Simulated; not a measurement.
# CH₆BClSn, SMILES ClB[CH2][SnH3]: an atomisation energy

Program: the DFT code, driven from Python.

Interactive session:
```pycon
>>> from collections import Counter
>>> import dft as az
>>> def energy_of(molecule, charge=0, unpaired=0):
...     calc = (
...         molecule.calculation()
...         .basis(gaussian="def2-SVP")
...         .functional("R2SCAN0")
...     )
...     if charge:
...         calc = calc.charge(charge)
...     if unpaired:
...         calc = calc.spin("collinear", total=unpaired)
...     report = calc.run(threads=1).report
...     if report["published_state_doubts"]:
...         print("  doubts:", report["published_state_doubts"])
...     return report["free_energy_ev"]
...
>>> geometry_ang = [
...     ("Cl", (-1.8848, 2.1593, -1.0533)),
...     ("B", (-1.2943, 0.9577, 0.1342)),
...     ("C", (0.2391, 0.7544, 0.3024)),
...     ("Sn", (0.8589, -1.2525, -0.2026)),
...     ("H", (-2.0465, 0.3015, 0.7469)),
...     ("H", (0.5497, 0.9616, 1.3714)),
...     ("H", (0.8542, 1.4534, -0.3392)),
...     ("H", (0.3841, -1.5439, -1.8738)),
...     ("H", (-0.0867, -2.3478, 0.8845)),
...     ("H", (2.5094, -1.4949, 0.0325)),
... ]
>>> mol = az.Crystal.molecule()
>>> for symbol, xyz in geometry_ang:
...     mol = mol.atom(symbol, xyz)
...
>>> # unpaired electrons of the ground-state atoms
>>> unpaired = {"Cl": 1, "B": 1, "C": 2, "Sn": 2, "H": 1}
>>> counts = Counter(site.symbol for site in mol.cartesian_sites)
>>> atom_energy = {s: energy_of(az.Crystal.molecule().atom(s, (0, 0, 0)), 0, unpaired[s]) for s in counts}
>>> whole = energy_of(mol, 0, 0)
>>> for s, e in atom_energy.items():
...     print(f"{s:2s} x{counts[s]}  {e:14.5f} eV")
...
Cl x1    -12516.15069 eV
B  x1      -669.63914 eV
C  x1     -1028.27257 eV
Sn x1     -5831.43271 eV
H  x6       -13.58464 eV
>>> print(f"CH6BClSn: {whole:.5f} eV")
CH6BClSn: -20159.37704 eV
>>> split = sum(counts[s] * e for s, e in atom_energy.items()) - whole
>>> print(f"atomisation energy (no zero-point term): {split:.3f} eV, {split / sum(counts.values()):.3f} eV an atom")
atomisation energy (no zero-point term): 32.374 eV, 3.237 eV an atom
```

32.374 eV from the electronic energies, without the zero-point term.

The settings weren't tested for convergence. The geometry is a force-field or estimated start, not a minimum of this method, and the basis set is short of its limit. All parts are taken at fixed geometry, without zero-point energy. def2 sets replace the cores of elements past krypton by effective core potentials. The spin-orbit lowering of heavy atoms is left out. Wall time of the script: 11 s on 1 thread of Arm Neoverse V1 (shared host), peak memory 0.29 GiB.
